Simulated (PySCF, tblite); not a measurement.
# C₆H₁₂P₂: infrared bands, NMR shifts and electronic excitations in gas and solvents

Aim: compute the infrared bands, NMR shifts and electronic excitations of C₆H₁₂P₂ (`CP(C)P1C=CCC1`), and see what a dielectric continuum does where one was used.

Programs: tblite 0.8.0 and PySCF 2.14.0, with density-fitted response routines of our own. Each step states its level of theory. These are calculated values for one molecule, in the gas phase or a continuum, unless marked as measured. Atoms are numbered from 0 throughout.

## Step 1: Starting geometry

20 atoms, charge 0, multiplicity 1; geometry from: force field or distance geometry start.

Bonds of the start (Å): C0–P1 1.85, P1–C2 1.86, P1–P3 2.19, P3–C4 1.87, C4–C5 1.31, C5–C6 1.45, C6–C7 1.48, C7–P3 1.90, C0–H8 1.12, C0–H9 1.11, C0–H10 1.12, C2–H11 1.10, C2–H12 1.10, C2–H13 1.12, C4–H14 1.07, C5–H15 1.11, C6–H16 1.12, C6–H17 1.13, C7–H18 1.09, C7–H19 1.13.

## Step 2: Geometry optimisation with GFN2-xTB

The job: settings as JSON, then the geometry in Å.

```
{"job": {"kind": "relax", "xc": "GFN2-xTB", "basis": "xTB"}, "charge": 0, "multiplicity": 1}
C     -1.654300    -0.920300     1.174200
P     -1.539200     0.646900     0.194200
C     -2.824500     0.705900    -1.148600
P      0.373800     0.892600    -0.841000
C      1.183500    -0.755100    -1.201200
C      2.091000    -0.971500    -0.280100
C      2.235900     0.050400     0.739300
C      1.776800     1.401300     0.336500
H     -0.635800    -1.345900     1.385300
H     -2.227200    -0.789600     2.114400
H     -2.237200    -1.659300     0.565200
H     -3.851500     0.661700    -0.753200
H     -2.586100    -0.119100    -1.833700
H     -2.632000     1.641800    -1.737300
H      0.899500    -1.340200    -2.046600
H      2.707900    -1.896700    -0.289200
H      1.786500    -0.305800     1.701400
H      3.340800     0.143600     0.962700
H      2.478500     2.008500    -0.242500
H      1.308400     1.961400     1.197200
```

Launch:

```
$ OMP_NUM_THREADS=1 python probes_run.py task.json out
```

This one command runs all jobs of the session in turn.

Log:

```text
step      E/eV     max force
  0    -651.32652    4.064
  1    -651.84602    1.722
  2    -652.06146    0.976
  3    -652.19885    0.813
  4    -652.24465    0.508
  5    -652.26825    0.331
  6    -652.28911    0.308
  7    -652.31753    0.383
  8    -652.34209    0.423
  9    -652.36510    0.368
 10    -652.38339    0.276
 11    -652.39745    0.245
 12    -652.40730    0.263
 13    -652.41665    0.236
 14    -652.42730    0.238
 15    -652.43888    0.254
 16    -652.44918    0.192
 17    -652.45610    0.152
 18    -652.46054    0.143
 19    -652.46461    0.150
 20    -652.46879    0.182
 21    -652.47251    0.147
 22    -652.47547    0.124
 23    -652.47793    0.107
 24    -652.48056    0.148
 25    -652.48420    0.188
 26    -652.48893    0.154
 27    -652.49387    0.172
 28    -652.49827    0.156
 29    -652.50285    0.189
 30    -652.50875    0.237
 31    -652.51558    0.193
 32    -652.52177    0.232
 33    -652.52629    0.202
 34    -652.52963    0.146
 35    -652.53273    0.134
 36    -652.53511    0.118
 37    -652.53652    0.091
 38    -652.53748    0.074
 39    -652.53833    0.078
 40    -652.53904    0.063
 41    -652.53955    0.053
 42    -652.54001    0.053
 43    -652.54059    0.064
 44    -652.54140    0.075
 45    -652.54234    0.080
 46    -652.54316    0.062
 47    -652.54381    0.050
 48    -652.54437    0.053
 49    -652.54492    0.057
 50    -652.54559    0.068
 51    -652.54654    0.074
 52    -652.54781    0.085
 53    -652.54934    0.095
 54    -652.55099    0.098
 55    -652.55307    0.102
 56    -652.55536    0.146
 57    -652.55877    0.167
 58    -652.56137    0.201
 59    -652.56440    0.151
 60    -652.56606    0.119
 61    -652.56887    0.095
 62    -652.57024    0.066
 63    -652.57157    0.060
 64    -652.57200    0.048
 65    -652.57251    0.041
 66    -652.57280    0.054
 67    -652.57299    0.042
 68    -652.57312    0.035
 69    -652.57324    0.025
 70    -652.57336    0.031
 71    -652.57351    0.028
 72    -652.57363    0.022
 73    -652.57373    0.022
 74    -652.57384    0.023
 75    -652.57400    0.027
 76    -652.57417    0.028
 77    -652.57434    0.031
 78    -652.57451    0.031
 79    -652.57472    0.033
 80    -652.57496    0.031
 81    -652.57522    0.032
 82    -652.57543    0.031
 83    -652.57560    0.030
 84    -652.57576    0.027
 85    -652.57595    0.033
 86    -652.57617    0.028
 87    -652.57639    0.034
 88    -652.57658    0.037
 89    -652.57679    0.037
 90    -652.57708    0.041
 91    -652.57743    0.038
 92    -652.57784    0.065
 93    -652.57826    0.076
 94    -652.57875    0.068
 95    -652.57939    0.052
 96    -652.58026    0.078
 97    -652.58132    0.086
 98    -652.58244    0.083
 99    -652.58344    0.072
100    -652.58423    0.048
101    -652.58446    0.093
102    -652.58526    0.043
103    -652.58562    0.038
104    -652.58615    0.034
105    -652.58634    0.042
106    -652.58683    0.043
107    -652.58707    0.031
108    -652.58729    0.040
109    -652.58754    0.048
110    -652.58799    0.059
111    -652.58862    0.058
112    -652.58932    0.059
113    -652.58999    0.064
114    -652.59072    0.097
115    -652.59162    0.094
116    -652.59321    0.088
117    -652.59522    0.098
118    -652.59642    0.083
119    -652.59726    0.050
120    -652.59776    0.048
121    -652.59819    0.044
122    -652.59875    0.056
123    -652.59952    0.073
124    -652.60063    0.067
125    -652.60213    0.079
126    -652.60386    0.094
127    -652.60596    0.122
128    -652.60797    0.120
129    -652.61141    0.161
130    -652.61624    0.139
131    -652.61998    0.197
132    -652.62520    0.169
133    -652.63088    0.146
134    -652.63746    0.159
135    -652.64458    0.159
136    -652.64855    0.206
137    -652.65164    0.286
138    -652.65204    0.243
139    -652.65677    0.180
140    -652.65873    0.154
141    -652.66111    0.115
142    -652.66389    0.095
143    -652.66542    0.104
144    -652.66687    0.076
145    -652.66792    0.131
146    -652.66969    0.088
147    -652.67092    0.088
148    -652.67235    0.084
149    -652.67345    0.096
150    -652.67487    0.110
151    -652.67616    0.085
152    -652.67734    0.079
153    -652.67773    0.166
154    -652.67905    0.083
155    -652.67965    0.061
156    -652.68074    0.041
157    -652.68122    0.047
158    -652.68194    0.051
159    -652.68232    0.041
160    -652.68276    0.048
161    -652.68323    0.056
162    -652.68394    0.064
163    -652.68490    0.077
164    -652.68602    0.086
165    -652.68717    0.085
166    -652.68843    0.082
167    -652.68963    0.086
168    -652.69043    0.062
169    -652.69090    0.049
170    -652.69124    0.037
171    -652.69153    0.044
172    -652.69192    0.065
173    -652.69228    0.065
174    -652.69268    0.049
175    -652.69305    0.035
176    -652.69331    0.032
177    -652.69347    0.028
178    -652.69367    0.023
179    -652.69384    0.023
180    -652.69399    0.025
181    -652.69416    0.025
182    -652.69437    0.033
183    -652.69466    0.039
184    -652.69500    0.038
185    -652.69533    0.036
186    -652.69558    0.029
187    -652.69576    0.025
188    -652.69588    0.028
189    -652.69597    0.022
190    -652.69603    0.017
191    -652.69607    0.020
192    -652.69611    0.015
193    -652.69614    0.012
194    -652.69618    0.016
195    -652.69623    0.016
196    -652.69631    0.017
197    -652.69639    0.024
198    -652.69649    0.026
199    -652.69659    0.021
200    -652.69669    0.018
201    -652.69676    0.021
202    -652.69681    0.024
203    -652.69686    0.022
204    -652.69692    0.021
205    -652.69698    0.017
206    -652.69704    0.021
207    -652.69710    0.016
208    -652.69715    0.011
209    -652.69718    0.010
210    -652.69720    0.009
```

Relaxation path: (not every step is listed)

```tsv
step	energy from step 0 (eV)	largest force (eV/Å)
0	0.0000	4.0641
1	-0.5195	1.7215
2	-0.7349	0.9763
3	-0.8723	0.8133
4	-0.9181	0.5083
5	-0.9417	0.3307
6	-0.9626	0.3085
7	-0.9910	0.3828
8	-1.0156	0.4228
27	-1.1674	0.1717
46	-1.2166	0.0619
65	-1.2460	0.0412
84	-1.2492	0.0266
103	-1.2591	0.0380
122	-1.2722	0.0555
141	-1.3346	0.1154
160	-1.3562	0.0483
179	-1.3673	0.0232
198	-1.3700	0.0260
205	-1.3705	0.0172
206	-1.3705	0.0214
207	-1.3706	0.0163
208	-1.3706	0.0108
209	-1.3707	0.0103
210	-1.3707	0.0088
```

Close pairs (by a distance rule), those that changed most:

```tsv
bond	before (Å)	after (Å)	change (Å)
P3–C4	1.871	1.818	-0.053
C6–C7	1.483	1.531	+0.048
C5–C6	1.451	1.496	+0.045
C6–H17	1.131	1.092	-0.039
C7–H19	1.129	1.091	-0.037
C0–H8	1.124	1.088	-0.036
C2–H13	1.122	1.089	-0.034
P3–C7	1.901	1.868	-0.033
```

The final coordinates are the input of the step that follows.

## Step 3: Harmonic vibrations with GFN2-xTB

The job: settings as JSON, then the geometry in Å.

```
{"job": {"kind": "ir", "xc": "GFN2-xTB", "basis": "xTB"}, "charge": 0, "multiplicity": 1}
C     -2.023454    -1.560020     0.065731
P     -1.166749     0.009158     0.559831
C     -2.370315     1.203293    -0.195457
P      0.287267     0.055527    -1.099930
C      1.359755    -1.269709    -0.469245
C      2.288791    -0.852435     0.380663
C      2.271791     0.603070     0.724130
C      1.445184     1.314516    -0.349904
H     -1.410453    -2.409993     0.359341
H     -2.973629    -1.619031     0.594004
H     -2.202491    -1.593471    -1.008110
H     -3.280481     1.209986     0.402047
H     -2.608817     0.927878    -1.221200
H     -1.941373     2.203638    -0.181763
H      1.239167    -2.289968    -0.797435
H      3.012986    -1.500767     0.851659
H      1.800537     0.720702     1.705740
H      3.281732     1.013469     0.787812
H      2.093278     1.675749    -1.154151
H      0.892124     2.169085     0.043203
```

Log:

```text
mode    cm-1     km/mol
  1      40.6      1.89
  2      82.1      0.65
  3     112.6      0.35
  4     141.0      0.02
  5     166.1      1.52
  6     188.1      1.61
  7     204.2      0.62
  8     223.3      0.24
  9     283.0      0.26
 10     363.4      0.73
 11     466.7      0.27
 12     509.6      3.11
 13     629.7      4.17
 14     693.2      5.03
 15     703.1     23.05
 16     729.3      8.10
 17     735.3     28.06
 18     768.4      0.24
 19     806.7      3.64
 20     820.7      6.27
 21     852.8      1.48
 22     872.8      0.24
 23     892.7     16.44
 24     937.9     35.49
 25     950.4      2.59
 26     962.1      1.38
 27    1048.7      9.46
 28    1105.6      1.89
 29    1106.9      0.19
 30    1161.9      4.57
 31    1241.7      0.85
 32    1263.5      6.20
 33    1297.1      3.48
 34    1315.2      0.50
 35    1317.6      0.84
 36    1439.1      1.24
 37    1442.1      1.05
 38    1449.3      2.98
 39    1452.8      3.85
 40    1460.9      2.98
 41    1462.2      4.36
 42    1641.5      9.07
 43    2926.4      6.46
 44    2941.8     39.91
 45    2968.7     43.96
 46    2973.4     16.75
 47    2987.8      5.19
 48    2996.2      7.94
 49    3002.6      1.27
 50    3007.8     27.48
 51    3013.3     10.06
 52    3016.4      9.73
 53    3065.2     35.97
 54    3086.2     37.15
```

The strongest bands and the atoms that carry them (share of the mass-weighted mode):

```tsv
cm⁻¹	km/mol	atoms
703	23.1	C2 24 %, P1 19 %, C0 17 %
735	28.1	P1 32 %, C0 28 %, C2 23 %
938	35.5	H8 19 %, H13 17 %, H12 15 %, H10 14 %
2942	39.9	H18 74 %, H16 16 %
2969	44.0	H17 76 %, H19 14 %
3008	27.5	H9 51 %, H11 42 %
3065	36.0	H15 79 %, H14 13 %
3086	37.1	H14 79 %, H15 13 %
```

## Step 4: Geometry optimisation at PBE0-D3(BJ)/def2-SVP

The job: settings as JSON, then the geometry in Å.

```
{"job": {"xc": "PBE0", "basis": "def2-SVP", "d3": "d3bj", "grid": 1, "shake": 0.01, "kind": "geom"}, "charge": 0, "multiplicity": 1}
C     -2.003040    -1.585580     0.069910
P     -1.172430     0.004630     0.557680
C     -2.390510     1.200970    -0.204110
P      0.320500     0.057780    -1.103460
C      1.356940    -1.276390    -0.479800
C      2.284880    -0.847620     0.378280
C      2.281370     0.601070     0.724370
C      1.460640     1.319970    -0.354960
H     -1.412280    -2.404590     0.378690
H     -2.976330    -1.621470     0.604030
H     -2.211360    -1.596390    -0.999280
H     -3.274680     1.210900     0.408750
H     -2.637100     0.938090    -1.230800
H     -1.958060     2.206400    -0.174760
H      1.234720    -2.300730    -0.797170
H      3.012460    -1.486710     0.859130
H      1.802480     0.731820     1.703680
H      3.272470     1.019310     0.793640
H      2.091130     1.667920    -1.151860
H      0.867190     2.175990     0.048120
```

Log:

```text
step   0  E = -917.65167587  max force = 0.031718
step   1  E = -917.65672510  max force = 0.006825
step   2  E = -917.65691387  max force = 0.001461
step   3  E = -917.65691574  max force = 0.001492
step   4  E = -917.65694023  max force = 0.000333
step   5  E = -917.65694533  max force = 0.000101
optimisation converged
```

Wall time 2.5 min (1 thread of Arm Neoverse N1, shared host); peak memory 0.75 GiB.

Along the way:

```tsv
step	energy from step 0 (eV)	largest force component (eV/Å)
0	0.0000	1.6310
1	-0.1374	0.3510
2	-0.1425	0.0751
3	-0.1426	0.0767
4	-0.1433	0.0171
5	-0.1434	0.0052
```

Close pairs (by a distance rule), those that changed most:

```tsv
bond	before (Å)	after (Å)	change (Å)
C0–H8	1.056	1.100	+0.044
P3–C4	1.801	1.835	+0.034
C7–H18	1.074	1.103	+0.029
C2–H11	1.076	1.102	+0.026
C6–H17	1.078	1.103	+0.025
C7–H19	1.117	1.101	-0.016
P3–C7	1.858	1.874	+0.016
C5–H15	1.081	1.096	+0.014
```

The next job starts from the end point, and lists it.

```tsv
at the end point	value
point group (found at 0.08 Å tolerance)	C1
rotational constants (GHz, main isotopes)	2.462, 1.050, 0.918
dipole moment (D)	0.51
```

## Step 5: NMR shieldings: PBE0/pcSseg-1

The job: settings as JSON, then the geometry in Å.

```
{"job": {"kind": "nmr", "xc": "PBE0", "basis": "pcSseg-1"}, "charge": 0, "multiplicity": 1}
C     -1.934484    -1.497187     0.137021
P     -1.117352     0.100075     0.607396
C     -2.329549     1.289728    -0.141300
P      0.398128     0.133344    -1.046618
C      1.450394    -1.225934    -0.404623
C      2.393696    -0.814203     0.453586
C      2.397047     0.649146     0.789874
C      1.594739     1.367230    -0.299299
H     -1.291837    -2.338443     0.435626
H     -2.882126    -1.586354     0.690680
H     -2.146425    -1.569075    -0.942194
H     -3.247302     1.300951     0.467746
H     -2.589092     1.035754    -1.181196
H     -1.905863     2.305511    -0.119971
H      1.315558    -2.269444    -0.700864
H      3.103986    -1.499719     0.928941
H      1.920590     0.782075     1.779316
H      3.418761     1.053323     0.881864
H      2.257706     1.684900    -1.121112
H      1.071746     2.265565     0.062426
```

With the program's defaults for keys left out, this is: GIAO PBE0/pcSseg-1 NMR shielding, non-relativistic, gas phase.

Log:

```text
coarse grid: 17208 points
cycle   1  E = -917.8555405914  dE =  7.018e-01  |g| = 4.398e-01  |ddm| = 4.070e+00
cycle   2  E = -917.8429626503  dE =  1.258e-02  |g| = 4.942e-01  |ddm| = 8.138e-01
cycle   3  E = -917.9064327146  dE = -6.347e-02  |g| = 4.054e-02  |ddm| = 4.568e-01
cycle   4  E = -917.9067745551  dE = -3.418e-04  |g| = 2.124e-02  |ddm| = 8.659e-02
cycle   5  E = -917.9068902537  dE = -1.157e-04  |g| = 5.663e-03  |ddm| = 3.125e-02
cycle   6  E = -917.9068974147  dE = -7.161e-06  |g| = 2.481e-03  |ddm| = 8.113e-03
final grid: 155568 points
cycle   7  E = -917.9564541498  dE = -2.919e-05  |g| = 1.083e-02  |ddm| = 3.778e-02
cycle   8  E = -917.9564220184  dE =  3.213e-05  |g| = 1.540e-02  |ddm| = 2.489e-02
cycle   9  E = -917.9564843725  dE = -6.235e-05  |g| = 2.174e-03  |ddm| = 1.592e-02
cycle  10  E = -917.9564856015  dE = -1.229e-06  |g| = 2.291e-04  |ddm| = 2.057e-03
cycle  11  E = -917.9564856136  dE = -1.217e-08  |g| = 8.148e-05  |ddm| = 3.757e-04
cycle  12  E = -917.9564856152  dE = -1.595e-09  |g| = 3.041e-05  |ddm| = 1.460e-04
cycle  13  E = -917.9564856155  dE = -2.510e-10  |g| = 5.694e-06  |ddm| = 3.909e-05
converged SCF energy = -917.9564856155

GIAO shielding tensors (ppm)
atom      isotropic    diamagn.    paramagn.     s11        s22        s33       span
  0 C      171.308     254.243     -82.936    161.112    167.373    185.437     24.325
  1 P      391.018     968.024    -577.006    354.941    382.199    435.913     80.972
  2 C      168.841     253.865     -85.024    160.005    161.173    185.345     25.340
  3 P      323.794     967.791    -643.997    307.034    324.765    339.583     32.549
  4 C       48.071     262.208    -214.136    -59.366     60.520    143.060    202.426
  5 C       30.150     255.070    -224.920    -81.968     37.121    135.297    217.265
  6 C      146.586     248.504    -101.918    121.600    150.257    167.899     46.299
  7 C      157.639     253.673     -96.035    137.395    163.484    172.037     34.642
  8 H       30.417      31.888      -1.471     25.029     29.078     37.144     12.115
  9 H       30.262      29.989       0.272     25.518     27.034     38.232     12.714
 10 H       30.256      31.474      -1.218     26.208     28.452     36.109      9.901
 11 H       30.226      29.689       0.537     25.636     26.846     38.196     12.560
 12 H       30.175      31.087      -0.912     26.059     28.369     36.096     10.037
 13 H       30.332      31.314      -0.982     25.294     28.684     37.019     11.725
 14 H       25.150      32.392      -7.242     23.339     25.421     26.691      3.352
 15 H       24.659      29.761      -5.102     23.050     23.648     27.277      4.227
 16 H       28.446      29.902      -1.457     24.541     26.691     34.105      9.565
 17 H       28.844      28.247       0.597     23.705     26.768     36.059     12.354
 18 H       29.456      31.165      -1.710     23.270     27.555     37.542     14.272
 19 H       29.587      32.172      -2.585     25.201     28.423     35.138      9.937
```

It took 58 s on 1 thread of Arm Neoverse N1, shared host; peak memory 0.91 GiB.

The references, computed at this level on geometries of the same kind, shield at (ppm): 1H TMS 31.27, 13C TMS 184.4, 31P H3PO4 310.1. Their shielding less the atom's gives the shift. The references are single molecules in the gas phase, so shifts against H2O, NH3, PH3, H3PO4 or CFCl3 are not on the usual liquid scales and can be off by tens of ppm. Atoms listed in one row are averaged.

```tsv
atoms	environment	σ (ppm)	δ (ppm)	δ scaled to CDCl3
C5	alkene CH	30.1	154.3	149.3
C4	alkene CH	48.1	136.3	131.9
C6	allylic sp3 CH2	146.6	37.8	36.2
C7	sp3 CH2 bonded to P	157.6	26.8	25.5
C0, C2	methyl carbon bonded to P	170.1	14.3	13.4
H15	hydrogen on an alkene CH	24.66	6.61	6.48
H14	hydrogen on an alkene CH	25.15	6.12	6.01
H16, H17	hydrogen on an allylic sp3 CH2	28.64	2.62	2.70
H18, H19	hydrogen on an sp3 CH2 bonded to P	29.52	1.75	1.87
H8, H9, H10, H11, H12, H13	hydrogen on a methyl carbon bonded to P	30.28	0.99	1.15
P3	phosphorus bonded to 2 C, P, in a 5-membered ring	323.8	-13.7	–
P1	phosphorus bonded to 2 C, P	391.0	-80.9	–
```

The scaled column applies a straight-line fit of computed shieldings to shifts measured in CDCl3 (root-mean-square error 0.21 ppm for H, 2.0 ppm for C).

Charges from the same density, by scheme (e):

```tsv
atoms	Mulliken	IAO	Hirshfeld	ESP fit
C0, C2	-0.50	-0.60	-0.17	-0.41
P1	0.12	0.31	0.10	-0.05
P3	0.23	0.29	0.09	-0.10
C4	-0.37	-0.36	-0.11	-0.21
C5	-0.09	-0.13	-0.04	-0.09
C6	-0.18	-0.26	-0.07	0.15
C7	-0.44	-0.43	-0.11	-0.33
```

Mayer bond orders: C0–P1 0.97, P1–C2 0.96, P1–P3 0.94, P3–C4 0.95, C4–C5 1.84, C5–C6 1.03, C6–C7 1.00, C7–P3 0.95.

Ring of atoms P3, C4, C5, C6, C7: NICS(0) -3.3, NICS(1) -3.6, NICS(1)zz -4.4 ppm (means of both faces). The ring holds saturated atoms, so no π current runs round it: these values come from its σ bonds, any local π bonds and neighbouring rings, and say nothing of aromaticity.

(Continued in part 2 of 2.)
